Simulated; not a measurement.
# KTaO3: from a guess to a relaxed structure, part 2 of 3

Where does this trial cell of KTaO3 go when cell and atoms are let free?

DFT PBE, scalar-relativistic, plane waves, PAW. The steps go on from the part before.

## Step 4: Coarse relaxation

Contents of input.yaml:

```yaml
crystal:
  lattice:
    - [4.53624776, 0.0, 0.0]
    - [-2.26812388, 3.92850579, 0.0]
    - [0.0, 0.0, 5.55173009]
  atoms:
    - { symbol: K, position: [0.0, 0.0, 0.0] }
    - { symbol: Ta, position: [0.0, 0.0, 0.5], spin: 1.0 }
    - { symbol: O, position: [0.45885759, 0.0, 0.0] }
    - { symbol: O, position: [0.0, 0.45885759, 0.0] }
    - { symbol: O, position: [0.54114241, 0.54114241, 0.0] }
basis:
  ecutwfc: 420
kpoints:
  mp_grid: { grid: [6, 6, 4] }
hamiltonian:
  xc: pbe
scf:
  occupations: { method: gaussian, width: 0.1 }
  lower_state_search: "off"
output:
  forces: true
  stress: true
  eigenvalues: true
  populations: true
magnetization:
  spin_polarized: true
relax:
  adjacent_minimum: "off"
  f_tol: 0.04
  max_steps: 70
  cell: { stress_tol: 0.4 }
```

Launch:

```console
$ dft run input.yaml --threads 1 --pin off --max-ram 2560MiB --backend cpu --events-out ev --progress --plain --runs-dir out
```

The log of the run:

```text
Warning: RAYON_NUM_THREADS=1 ignored (pool sized by the plan → 1); use --threads N
Engine: dft, x86_64-unknown-linux-gnu
Pseudopotentials: kind: paw
Pseudopotential: K, paw, valence charge 9, recommended cutoff 420 eV (normal), K.paw
Pseudopotential: Ta, paw, valence charge 13, recommended cutoff 420 eV (normal), Ta.paw
Pseudopotential: O, paw, valence charge 6, recommended cutoff 420 eV (normal), O.paw
Functional definition: PBE
  parameter kappa = 0.804
  parameter beta = 0.06672455060314922
  exchange = pbe_x(kappa = kappa, mu = beta*pi^2/3)
  correlation = pbe_c(beta = beta)
Crystal: 5 atoms, lattice volume = 98.936 Å³
Basis set: ecut = 420 eV, 1897 PW (Γ), exchange–correlation on 64×64×80 points (8 copies of the dense FFT grid, shifted against one another)
Bands: 26, of which v1, the nominal top of the filled ones, is band 20 counted from 1 (19 counted from 0)
Symmetry: 12 space group operations
Space group: P-62m (ITA 189), of the structure as read, at distance tolerance 4.6e-5 Å
Magnetic group: BNS 189.221 (UNI 1451), of the structure as read, at distance tolerance 4.6e-5 Å
k-points: 21 of 144 (time reversal used)
Non-local potential: K, projectors of the file, l = 0: 3, l = 1: 2, l = 2: 2
Non-local potential: Ta, projectors of the file, l = 0: 3, l = 1: 2, l = 2: 2, l = 3: 1
Non-local potential: O, projectors of the file, l = 0: 2, l = 1: 2, l = 2: 1
PAW form: soft (Blöchl's): semilocal exchange-correlation on the pseudo side does not see the compensation charge
PAW one-centre angular grid: K, 110 points (default); XC on 64 Gauss nodes
PAW one-centre angular grid: Ta, 590 points (default); XC on 64 Gauss nodes
PAW one-centre angular grid: O, 110 points (default); XC on 64 Gauss nodes
Initial density: superposition of atomic densities (chi_scale 0.1, normalization cell, long waves kept (reshape's long-wave potential 0.11 eV rms))
Starting moments: Σ|m| = 1 μB on 1 of 5 sites
Initial wavefunctions: pseudopotential atomic-orbital guess
Functional: x = pbe(κ = 0.804, μ = 0.2195149727645171), c = pbe(β = 0.06672455060314922)
SCF iter   1: F=—  HF=-13168.436119 eV  |F-HF|=—  |Δ(HF+E_count)|=         —  Δρ=1.94e-1 (↑1.77e-1 ↓1.94e-1)  dr2=3.48e2  dr2_m=2.43e-1  M=0.287 μB ∫|m|=0.314 μB  β_m=0.30  ethr=3.10e-3  ⟨swp⟩=6.4  Hψ=5217  notcnv=0
preconditioner: auto → Kerker (q_TF=auto, 2.346 Å⁻¹)  [metal: Δε(μ)=0.002 eV  Ē_g=8.042 eV  σ=0.100 eV  W_gap=0.01  n_scr=22 (ndim 8)  ℏωp=20.4 eV  f_vac=0.002  D(μ)=8.25/eV (n_scr^D=96)]
spin=Collinear: Kerker preconditioning applied to the charge; magnetization (m = ρ↑ − ρ↓) channel mixes plain (no charge-response kernel on spin).
SCF iter   2: F=—  HF=-13166.358862 eV  |F-HF|=—  |Δ(HF+E_count)|=    2.08e0  Δρ=1.39e-1 (↑1.39e-1 ↓1.31e-1)  dr2=1.36e2  dr2_m=1.79e-1  M=0.030 μB ∫|m|=0.034 μB  β_m=0.30  ethr=3.10e-3  ⟨swp⟩=4.0  Hψ=3247  notcnv=0  defer=23
preconditioner: auto → Resta (q_TF=auto, 2.346 Å⁻¹)  ε∞=4.8  [insulator: Δε(μ)=0.126 eV  Ē_g=10.514 eV  σ=0.100 eV  W_gap=0.63  n_scr=22 (ndim 8)  ℏωp=20.4 eV  f_vac=0.024  D(μ)=1.68/eV (n_scr^D=8)  ε∞_Penn≈4.8]
spin=Collinear: Resta preconditioning applied to the charge; magnetization (m = ρ↑ − ρ↓) channel mixes plain (no charge-response kernel on spin).
SCF iter   3: F=—  HF=-13154.744100 eV  |F-HF|=—  |Δ(HF+E_count)|=    1.16e1  Δρ=5.68e-2 (↑5.68e-2 ↓4.98e-2)  dr2=2.57e1  dr2_m=6.11e-2  M=0.196 μB ∫|m|=0.209 μB  β_m=0.30  ethr=3.10e-3  ⟨swp⟩=3.1  Hψ=2411  notcnv=0  defer=54
SCF iter   4: F=—  HF=-13152.756412 eV  |F-HF|=—  |Δ(HF+E_count)|=    1.99e0  Δρ=3.07e-2 (↑3.06e-2 ↓3.07e-2)  dr2=5.80e0  dr2_m=2.61e-2  M=0.674 μB ∫|m|=0.702 μB  β_m=1.00  ethr=3.10e-3  ⟨swp⟩=3.2  Hψ=1916  notcnv=0  defer=35
SCF iter   5: F=—  HF=-13159.751476 eV  |F-HF|=—  |Δ(HF+E_count)|=    7.00e0  Δρ=1.45e-1 (↑1.45e-1 ↓1.45e-1)  dr2=2.21e2  dr2_m=6.12e-3  M=0.682 μB ∫|m|=0.690 μB  β_m=1.00  ethr=3.10e-3  ⟨swp⟩=3.5  Hψ=2811  notcnv=0  defer=14
SCF iter   6: F=—  HF=-13152.144168 eV  |F-HF|=—  |Δ(HF+E_count)|=    7.61e0  Δρ=2.44e-2 (↑2.07e-2 ↓2.44e-2)  dr2=4.78e0  dr2_m=1.31e-2  M=0.733 μB ∫|m|=0.783 μB  β_m=1.00  ethr=3.10e-3  ⟨swp⟩=3.0  Hψ=2639  notcnv=0  defer=3
SCF iter   7: F=—  HF=-13153.797663 eV  |F-HF|=—  |Δ(HF+E_count)|=    1.65e0  Δρ=9.12e-2 (↑9.12e-2 ↓6.72e-2)  dr2=6.14e1  dr2_m=3.07e-1  M=1.829 μB ∫|m|=2.101 μB  β_m=1.00  ethr=3.10e-3  ⟨swp⟩=3.1  Hψ=2134  notcnv=0  defer=9
SCF iter   8: F=—  HF=-13152.337794 eV  |F-HF|=—  |Δ(HF+E_count)|=    1.46e0  Δρ=1.88e-2 (↑1.51e-2 ↓1.88e-2)  dr2=2.14e0  dr2_m=4.15e-2  M=1.968 μB ∫|m|=2.286 μB  β_m=1.00  ethr=3.10e-3  ⟨swp⟩=3.2  Hψ=2237  notcnv=0  defer=4
SCF iter   9: F=—  HF=-13152.460091 eV  |F-HF|=—  |Δ(HF+E_count)|=   1.22e-1  Δρ=2.47e-2 (↑2.47e-2 ↓1.19e-2)  dr2=1.38e0  dr2_m=1.77e-1  M=2.921 μB ∫|m|=3.375 μB  β_m=1.00  ethr=3.10e-3  ⟨swp⟩=1.6  Hψ=1353  notcnv=0  defer=4
SCF iter  10: F=—  HF=-13152.649554 eV  |F-HF|=—  |Δ(HF+E_count)|=   1.89e-1  Δρ=2.68e-2 (↑2.68e-2 ↓1.42e-2)  dr2=3.03e0  dr2_m=9.81e-2  M=3.590 μB ∫|m|=4.130 μB  β_m=1.00  ethr=3.10e-3  ⟨swp⟩=1.6  Hψ=1354  notcnv=0  defer=7
SCF iter  11: F=—  HF=-13152.722610 eV  |F-HF|=—  |Δ(HF+E_count)|=   7.31e-2  Δρ=2.67e-2 (↑2.67e-2 ↓1.66e-2)  dr2=4.06e0  dr2_m=4.49e-2  M=3.795 μB ∫|m|=4.500 μB  β_m=1.00  ethr=3.10e-3  ⟨swp⟩=1.5  Hψ=1344  notcnv=0  defer=19
SCF iter  12: F=—  HF=-13152.675963 eV  |F-HF|=—  |Δ(HF+E_count)|=   4.66e-2  Δρ=2.05e-2 (↑2.05e-2 ↓1.38e-2)  dr2=2.56e0  dr2_m=1.71e-2  M=3.646 μB ∫|m|=4.554 μB  β_m=0.30  ethr=3.10e-3  ⟨swp⟩=1.3  Hψ=1126  notcnv=0  defer=20
Mixer restart at iter 12: flushing history
spin-set hold released at iteration 12 (site moments contracting): the magnetisation degrees of freedom join the quasi-Newton model from the next iteration; the mixer history was flushed
SCF iter  13: F=—  HF=-13153.053430 eV  |F-HF|=—  |Δ(HF+E_count)|=   3.77e-1  Δρ=4.89e-2 (↑4.89e-2 ↓2.74e-2)  dr2=1.02e1  dr2_m=4.26e-1  M=2.375 μB ∫|m|=2.802 μB  β_m=0.16  ethr=3.10e-3  ⟨swp⟩=2.1  Hψ=1524  notcnv=0  defer=24  recentre
SCF iter  14: F=—  HF=-13152.578662 eV  |F-HF|=—  |Δ(HF+E_count)|=   4.75e-1  Δρ=9.37e-3 (↑7.75e-3 ↓9.37e-3)  dr2=1.38e-1  dr2_m=4.41e-2  M=3.050 μB ∫|m|=4.242 μB  β_m=0.31  ethr=3.10e-3  ⟨swp⟩=2.0  Hψ=1528  notcnv=0  defer=29
SCF iter  15: F=—  HF=-13152.585537 eV  |F-HF|=—  |Δ(HF+E_count)|=   6.87e-3  Δρ=9.00e-3 (↑6.55e-3 ↓9.00e-3)  dr2=3.14e-2  dr2_m=5.14e-2  M=2.771 μB ∫|m|=4.269 μB  β_m=0.67  ethr=3.46e-4  ⟨swp⟩=1.2  Hψ=1131  notcnv=0  defer=31
SCF iter  16: F=—  HF=-13152.630764 eV  |F-HF|=—  |Δ(HF+E_count)|=   4.52e-2  Δρ=7.29e-3 (↑5.69e-3 ↓7.29e-3)  dr2=4.19e-2  dr2_m=3.35e-2  M=2.461 μB ∫|m|=4.411 μB  β_m=0.78  ethr=7.85e-5  ⟨swp⟩=2.5  Hψ=1915  notcnv=0  defer=31
SCF iter  17: F=—  HF=-13152.655057 eV  |F-HF|=—  |Δ(HF+E_count)|=   2.43e-2  Δρ=5.00e-3 (↑5.00e-3 ↓3.33e-3)  dr2=9.55e-3  dr2_m=1.39e-2  M=2.348 μB ∫|m|=4.658 μB  β_m=0.89  ethr=7.85e-5  ⟨swp⟩=2.2  Hψ=1682  notcnv=0  defer=31
SCF iter  18: F=—  HF=-13152.663287 eV  |F-HF|=—  |Δ(HF+E_count)|=   8.23e-3  Δρ=2.70e-3 (↑2.70e-3 ↓8.57e-4)  dr2=1.36e-2  dr2_m=1.76e-3  M=2.315 μB ∫|m|=4.809 μB  β_m=0.89  ethr=2.39e-5  ⟨swp⟩=2.0  Hψ=1752  notcnv=0  defer=30
SCF iter  19: F=—  HF=-13152.662360 eV  |F-HF|=—  |Δ(HF+E_count)|=   9.27e-4  Δρ=1.44e-3 (↑1.44e-3 ↓5.75e-4)  dr2=1.71e-3  dr2_m=7.99e-4  M=2.313 μB ∫|m|=4.772 μB  β_m=0.95  ethr=2.39e-5  ⟨swp⟩=1.0  Hψ=1261  notcnv=0  defer=29
SCF iter  20: F=—  HF=-13152.662462 eV  |F-HF|=—  |Δ(HF+E_count)|=   1.02e-4  Δρ=1.81e-4 (↑1.25e-4 ↓1.81e-4)  dr2=6.16e-5  dr2_m=1.28e-5  M=2.308 μB ∫|m|=4.778 μB  β_m=0.97  ethr=4.28e-6  ⟨swp⟩=2.0  Hψ=1471  notcnv=0  defer=30
SCF iter  21: F=—  HF=-13152.662431 eV  |F-HF|=—  |Δ(HF+E_count)|=   3.07e-5  Δρ=6.40e-5 (↑5.48e-5 ↓6.40e-5)  dr2=5.89e-6  dr2_m=2.20e-6  M=2.307 μB ∫|m|=4.783 μB  β_m=0.99  ethr=1.54e-7  ⟨swp⟩=2.3  Hψ=1606  notcnv=0  defer=30
SCF iter  22: F=—  HF=-13152.662433 eV  |F-HF|=—  |Δ(HF+E_count)|=   2.12e-6  Δρ=1.63e-5 (↑1.63e-5 ↓1.41e-5)  dr2=9.88e-7  dr2_m=7.70e-8  M=2.307 μB ∫|m|=4.785 μB  β_m=0.99  ethr=1.47e-8  ⟨swp⟩=2.1  Hψ=1560  notcnv=0  defer=30
SCF iter  23: F=-13152.662433 eV  HF=-13152.662433 eV  |F-HF|=7.22e-9  |Δ(HF+E_count)|=   4.85e-8  Δρ=3.15e-6 (↑3.15e-6 ↓2.28e-6)  dr2=1.48e-8  dr2_m=4.68e-9  M=2.307 μB ∫|m|=4.786 μB  ethr=2.50e-10  ⟨swp⟩=5.4  Hψ=4143  notcnv=0
SCF 1 converged in 23 iterations: F = -13152.662433 eV  dr2 = 1.48e-8
relax step   1: F+E_penalty+E_count = -13152.66243304 eV  Δ(F+E_penalty+E_count) = +0.000e0 eV  max|allowed force component| = 2.587e0 eV/Å  Δτ_max = 0.0000 Å  P = +6.324 GPa  Ω = 98.936 Å³  (23 SCF iters, dr2 threshold 1.00e-7 eV, accepted)
[... from here on, the SCF cycles and remarks between the steps are left out ...]
relax step   2: F+E_penalty+E_count = -13153.36346792 eV  Δ(F+E_penalty+E_count) = -7.010e-1 eV  max|allowed force component| = 8.246e-1 eV/Å  Δτ_max = 0.1229 Å  P = +3.274 GPa  Ω = 101.177 Å³  energy of the carried Pulay correction = -5.182e-3 eV  (10 SCF iters, dr2 threshold 5.00e-7 eV, accepted)
relax step   3: F+E_penalty+E_count = -13153.49534110 eV  Δ(F+E_penalty+E_count) = -1.319e-1 eV  max|allowed force component| = 1.272e-1 eV/Å  Δτ_max = 0.0528 Å  P = +1.300 GPa  Ω = 104.905 Å³  energy of the carried Pulay correction = -1.355e-2 eV  (10 SCF iters, dr2 threshold 5.00e-7 eV, accepted)
relax step   4: F+E_penalty+E_count = -13153.50878062 eV  Δ(F+E_penalty+E_count) = -1.344e-2 eV  max|allowed force component| = 1.168e-2 eV/Å  Δτ_max = 0.0098 Å  P = +0.300 GPa  Ω = 107.392 Å³  energy of the carried Pulay correction = -1.897e-2 eV  (11 SCF iters, dr2 threshold 5.00e-7 eV, accepted)
relax step   5: F+E_penalty+E_count = -13153.50878883 eV  Δ(F+E_penalty+E_count) = -8.206e-6 eV  max|allowed force component| = 1.246e-3 eV/Å  Δτ_max = 0.0010 Å  P = -0.004 GPa  Ω = 108.131 Å³  energy of the carried Pulay correction = -2.055e-2 eV  (9 SCF iters, dr2 threshold 5.00e-7 eV, accepted)
relax step   6: F+E_penalty+E_count = -13153.54492501 eV  Δ(F+E_penalty+E_count) = -3.614e-2 eV  max|allowed force component| = 1.252e-3 eV/Å  Δτ_max = 0.0000 Å  P = +0.522 GPa  Ω = 108.131 Å³  stress off target by 6.80e-1 GPa  SCF on the basis re-selected at this cell (its energy is not comparable with the rows above)  (8 SCF iters)
relax step   7: F+E_penalty+E_count = -13153.54385047 eV  Δ(F+E_penalty+E_count) = +1.075e-3 eV  max|allowed force component| = 4.565e-6 eV/Å  Δτ_max = 0.0001 Å  P = +0.027 GPa  Ω = 110.100 Å³  energy of the carried Pulay correction = -4.490e-3 eV  (9 SCF iters, dr2 threshold 5.00e-7 eV, accepted)
relax step   8: F+E_penalty+E_count = -13153.54851173 eV  Δ(F+E_penalty+E_count) = -4.661e-3 eV  max|allowed force component| = 4.481e-6 eV/Å  Δτ_max = 0.0000 Å  P = +0.048 GPa  Ω = 110.100 Å³  stress off target by 7.31e-2 GPa  SCF on the basis re-selected at this cell (its energy is not comparable with the rows above)  (8 SCF iters)
basis re-selected at this cell: Δ(F+E_penalty+E_count) = -4.661e-3 eV, ΔP = +0.021 GPa vs the last step (what re-selecting the basis moved, of the pressure what is left beyond the Pulay correction that the steps carried, after the strain that the cell walked since its last selection, with what the two solves' SCF thresholds leave and, on support functions, any second-order correction that the steps lacked; it is no measure of the basis error at this ecutwfc). This SCF's stress stands 7.31e-2 GPa from its target on what of the cell is left free (relax.cell.stress_tol is 4.00e-1 GPa) and its largest allowed force component is 4.48e-6 eV/Å (relax.f_tol is 4.00e-2 eV/Å): within both
SCF converged after 8 iterations
Magnetization: 2.2339 μB (21.1169 up, 18.8831 down)
Absolute magnetization: 5.4028 μB (∫|ρ↑−ρ↓|, with the PAW one-centre terms)
Spin contamination: 1.4105 ħ² per cell (⟨S²⟩ above its minimum at these occupations)
Per-site moments (μB) at R_I (Å): [(0.04269141022214608, 0.9802407933592028), (2.2576547037156383, 1.160836954998724), (-0.5086184782978076, 0.9802407933592028), (-0.5086184782978073, 0.9802407933592028), (-0.5086184782978076, 0.9802407933592028)]
Free energy (F): -13153.548512 eV
Harris-Foulkes:  -13153.548512 eV  (|F-HF|=4.86e-10)
Internal energy: -13153.510804 eV  (E = F + TS)
E sigma→0 (E₀):  -13153.529658 eV
Entropy (-TS):   -0.037708 eV (-7.542 meV/atom)
Fermi energy:    3.564383 eV
--- Per-component energies (eV) ---
  E_band       = -451.457554
  E_kinetic    = 1125.233795
  E_local      = -3159.231243  (includes V_loc(G=0)·N_el)
  E_nonlocal   = 174.345585
  E_hartree    = 1143.769174
  E_xc         = -564.732202
  E_vxc        = -637.630489  (∫ρ·V_xc dr)
  E_paw        = -9647.112449  (= ΣΔE_a)
  E_vpaw       = -241.720859  (= ΣTr[D̂ρ^β])
  E_aug_tail   = 0.006805  (compensation charges beyond the density's cutoff)
  E_ewald      = -2225.790269
  E_smearing   = -0.037708  (= −TS)
  E_closure    = -0.000000  (closes the sum)
  Σ components = -13153.548512   (vs F -13153.548512, Δ=0.00e0)
--- Forces (eV/Å), atoms counted from 1 ---
  atom   1  K     -0.00000000    -0.00000000     0.00000000
  atom   2  Ta    -0.00000000     0.00000000     0.00000000
  atom   3  O      0.00000448     0.00000000     0.00000000
  atom   4  O     -0.00000224     0.00000388     0.00000000
  atom   5  O     -0.00000224    -0.00000388     0.00000000
  max |Σ_I F_I| component: 8.47e-22 eV/Å
--- Stress (GPa, compression-positive) ---
        0.073086       0.000000       0.000000
        0.000000       0.073086       0.000000
        0.000000       0.000000      -0.001066
  P = ⅓ Tr σ = 0.0484 GPa (0.484 kbar)
--- Band table (eV; the first three rows and the last of 42) ---
  k-point 0 ↑: bands = ["-65.6651", "-32.3722", "-32.3315", "-32.3315", "-24.0867", "-13.1604", "-11.4953", "-11.4953", "-8.2905", "-7.8311", "-7.8311", "-0.1772", "1.0307", "1.5640", "2.4532", "2.4532", "2.7502", "3.2224", "3.2224", "3.2490", "3.2490", "3.2983", "3.2983", "4.4696", "5.2212", "5.2212"]
[... 3 lines left out ...]
--- Relaxed structure (6 steps of the walk, 6 accepted, 2 SCFs on fresh bases) ---
  F+E_penalty+E_count = -13153.54851173 eV   max|allowed force component| = 4.481e-6 eV/Å   (the final SCF, on the basis selected at the relaxed cell)
  cell:  # Å, volume = 110.0996 Å³
    - [4.752683562931717, -2.0148766913538458e-33, 0.0]
    - [-2.3763417814658583, 4.115944701647605, 0.0]
    - [0.0, 0.0, 5.628300387872602]
  atoms:
    - { symbol: K, position: [1.4152492756224903e-18, -7.106571150809852e-20, 0.0] }
    - { symbol: Ta, position: [1.4152492756224797e-18, -7.106571150809915e-20, 0.5] }
    - { symbol: O, position: [0.49999990232225205, -7.106571150809856e-20, 0.0] }
    - { symbol: O, position: [0.0, 0.49999990232225205, 0.0] }
    - { symbol: O, position: [0.5000000976777479, 0.500000097677748, 0.0] }
--- Löwdin populations: 5 sites ---
  site symbol       q [e]    m [muB]
     0      K      8.2267     0.0810
     1     Ta     12.2272     3.6795
     2      O      6.4419    -0.5361
     3      O      6.4419    -0.5361
     4      O      6.4419    -0.5361
  spilling = 0.005511 (of n_electrons = 40.000000)
```

Run time: 3.4 min. Hardware: 1 thread of Intel Xeon at 2.50GHz (Skylake/Cascade Lake), shared host; peak memory 0.44 GiB.

Step by step:

| step | E - E(step 1) (eV/cell) | largest force component (eV/Å) | pressure (GPa) | volume (Å³) |
| --- | --- | --- | --- | --- |
| 1 | 0.0000 | 2.5865 | 6.32 | 98.94 |
| 2 | -0.7010 | 0.8246 | 3.27 | 101.18 |
| 3 | -0.8329 | 0.1272 | 1.30 | 104.91 |
| 4 | -0.8463 | 0.0117 | 0.30 | 107.39 |
| 5 | -0.8464 | 0.0012 | 0.00 | 108.13 |
| 6 | -0.8825 | 0.0013 | 0.52 | 108.13 |
| 7 | -0.8814 | 0.0000 | 0.03 | 110.10 |
| 8 | -0.8861 | 0.0000 | 0.05 | 110.10 |

Step 1 is the start. Steps 6, 8 each repeat the geometry before them on a plane-wave basis chosen anew, so the energy can jump there without any move. The walk judges its steps with a correction for the finite basis (Pulay term) that this column leaves out, so accepted steps can climb here and lower ones be refused.

|  | before | after | change |
| --- | --- | --- | --- |
| a (Å) | 4.536 | 4.753 | +4.8 % |
| b (Å) | 4.536 | 4.753 | +4.8 % |
| c (Å) | 5.552 | 5.628 | +1.4 % |
| volume (Å³/atom) | 19.79 | 22.02 | +11.3 % |
| shortest distance (Å) | 2.081 | 2.376 | +14.2 % |
| space group (0.01 Å) | P-62m | P6/mmm | changed |

Site by site:

| atom | moment in the atom's sphere (μB) | Löwdin electrons |
| --- | --- | --- |
| K1 | 0.04 | 8.23 |
| Ta2 | 2.26 | 12.23 |
| O3 | -0.51 | 6.44 |
| O4 | -0.51 | 6.44 |
| O5 | -0.51 | 6.44 |

The Löwdin counts miss 0.22 of the 40 electrons, which the atomic orbitals do not span, so they are no charges.

(Continued in part 3 of 3.)
